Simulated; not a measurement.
# LiCd: the cost of one run

Computed with an electronic-structure code (DFT PBE, scalar-relativistic, plane waves, PAW, unless a step names another level, unless a step's input says otherwise).

## Step 1: The system as given

The structure is cubic, space group Fd-3m (No. 227). The conventional cell has a = 6.731 Å, b = 6.731 Å, c = 6.731 Å, α = 90.00°, β = 90.00°, γ = 90.00°. Li (site symmetry -43m) is surrounded by 4 Cd at 2.91 Å and 4 Li at 2.91 Å. Around Cd (site symmetry -43m) lie 4 Cd at 2.91 Å and 4 Li at 2.91 Å.

Coordinates:

```cif
data_structure
_symmetry_space_group_name_H-M 'Fd-3m:1'
_symmetry_Int_Tables_number 227
_cell_length_a 6.7313
_cell_length_b 6.7313
_cell_length_c 6.7313
_cell_angle_alpha 90.000
_cell_angle_beta 90.000
_cell_angle_gamma 90.000
_cell_volume 305.00
loop_
_atom_site_label
_atom_site_type_symbol
_atom_site_symmetry_multiplicity
_atom_site_Wyckoff_symbol
_atom_site_fract_x
_atom_site_fract_y
_atom_site_fract_z
_atom_site_occupancy
Li1 Li 8 b 0.00000 0.00000 0.50000 1
Cd1 Cd 8 a 0.50000 0.00000 0.50000 1
```

It is the end of an earlier relaxation with the same method, from a distorted copy of a database structure. At a tolerance of 0.05 Å it has space group Fd-3m (No. 227); it has 19.06 Å³/atom, an uncorrected energy of -0.26 eV/atom over the elements and, on its mesh, gap none (metal).

## Step 2: Level of theory: r2SCAN

Input file input.yaml:

```yaml
crystal:
  lattice:
    - [0.0, 3.3656405362, 3.3656405362]
    - [3.3656405362, 0.0, 3.3656405362]
    - [3.3656405362, 3.3656405362, 0.0]
  atoms:
    - { symbol: Li, position: [0.0, 0.0, 0.0] }
    - { symbol: Li, position: [0.25, 0.25, 0.25] }
    - { symbol: Cd, position: [0.5, 0.5, 0.5] }
    - { symbol: Cd, position: [0.75, 0.75, 0.75] }
basis:
  ecutwfc: 500
kpoints:
  mp_grid: { grid: [12, 12, 12] }
  band_path:
    path:
      - [[0.0, 0.0, 0.0], [0.5, 0.0, 0.5], [0.625, 0.25, 0.625]]
      - [[0.375, 0.375, 0.75], [0.0, 0.0, 0.0], [0.5, 0.5, 0.5], [0.5, 0.25, 0.75], [0.5, 0.0, 0.5]]
    npoints: 14
hamiltonian:
  xc: r2scan
scf:
  occupations: { method: gaussian, width: 0.1 }
  n_extra_bands: 10
output:
  forces: true
  stress: true
  eigenvalues: true
  populations: true
  dos: { projected: true, de: 0.02, nscf_kmesh: { grid: [15, 15, 15] } }
  bader: true
  write_density: true
  write_potential: true
  elf: true
  volumetric_format: npy
```

Command:

```sh
> dft run input.yaml --threads 1 --pin off --max-ram 2560MiB --backend cpu --events-out ev --progress --plain --runs-dir out
```

What time and memory should one allow on 1 thread of Intel Xeon at 2.70GHz, shared host?

About 63 s, with a peak of 0.66 GiB.
